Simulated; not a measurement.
A first try at a test of scalar relativity of FSe (charge +1), using the program through its Python package.

`fse.xyz`
```text
2

Se    0.00000    0.00000    0.00000
F     0.00000    0.00000    1.83000
```

The script, `x2c.py`:
```python
"""Scalar relativity in FSe(+)."""

import dft as az
import numpy as np

SETTINGS = {
    "functional": "pbe",
    "net_charge": 1,
}

mol = az.Crystal.molecule_from_extxyz("fse.xyz")

job = (
    mol.calculation()
    .functional(SETTINGS["functional"])
    .charge(SETTINGS["net_charge"])
    .spin("collinear", total=2)
    .forces()
)
# a set contracted for a scalar-relativistic Hamiltonian goes with the relativistic run
sets = {"none": "cc-pVTZ", "scalar": "cc-pVTZ-DK"}
found = {kind: job.basis(gaussian=basis).pseudopotentials(relativity=kind).report for kind, basis in sets.items()}
for kind, each in found.items():
    dipole = 4.803205 * np.linalg.norm(each["charge_distribution"]["dipole_moment_e_ang"])
    print(f"{kind:7s} E = {each['free_energy_ev']:.4f} eV  dipole {dipole:.3f} D  largest force component {np.abs(each['forces_ev_ang']).max():.4f} eV/A")
print(f"relativity lowers the total energy by {found['none']['free_energy_ev'] - found['scalar']['free_energy_ev']:.3f} eV")
```

`python x2c.py` gives:
```text
Traceback (most recent call last):
  File "x2c.py", line 22, in <module>
    found = {kind: job.basis(gaussian=basis).pseudopotentials(relativity=kind).report for kind, basis in sets.items()}
                   ^^^^^^^^^^^^^^^^^^^^^^^^^^^^^^^^^^^^^^^^^^^^^^^^^^^^^^^^^^^^^^^^^^
AttributeError: 'Calculation' object has no attribute 'report'
```

Find the fault and give the corrected script.

The fault: the calculation is never run. The correction:

```diff
--- before
+++ after
@@ -21,3 +21,3 @@
 sets = {"none": "cc-pVTZ", "scalar": "cc-pVTZ-DK"}
-found = {kind: job.basis(gaussian=basis).pseudopotentials(relativity=kind).report for kind, basis in sets.items()}
+found = {kind: job.basis(gaussian=basis).pseudopotentials(relativity=kind).run().report for kind, basis in sets.items()}
 for kind, each in found.items():
```

The mended script runs so:

```console
$ python x2c.py
none    E = -68045.1387 eV  dipole 2.269 D  largest force component 3.3711 eV/A
scalar  E = -68818.5321 eV  dipole 2.317 D  largest force component 3.3392 eV/A
relativity lowers the total energy by 773.393 eV
```

Total energies depend on the basis set; only differences at equal settings carry meaning. The geometry is a force-field or estimated start, not a minimum of this method. The basis set changes with the Hamiltonian (a set recontracted for scalar relativity), and most of the change in the total lies in the cores. The run takes the species as open-shell (spin multiplicity 3), which needn't be its ground state. An ion's dipole depends on the origin; the program takes it about the centre of nuclear charge. The spin state was assumed, and another may lie lower. Run time: 3.4 s on 1 thread of Arm Neoverse V1 (shared host), peak memory 0.19 GiB.
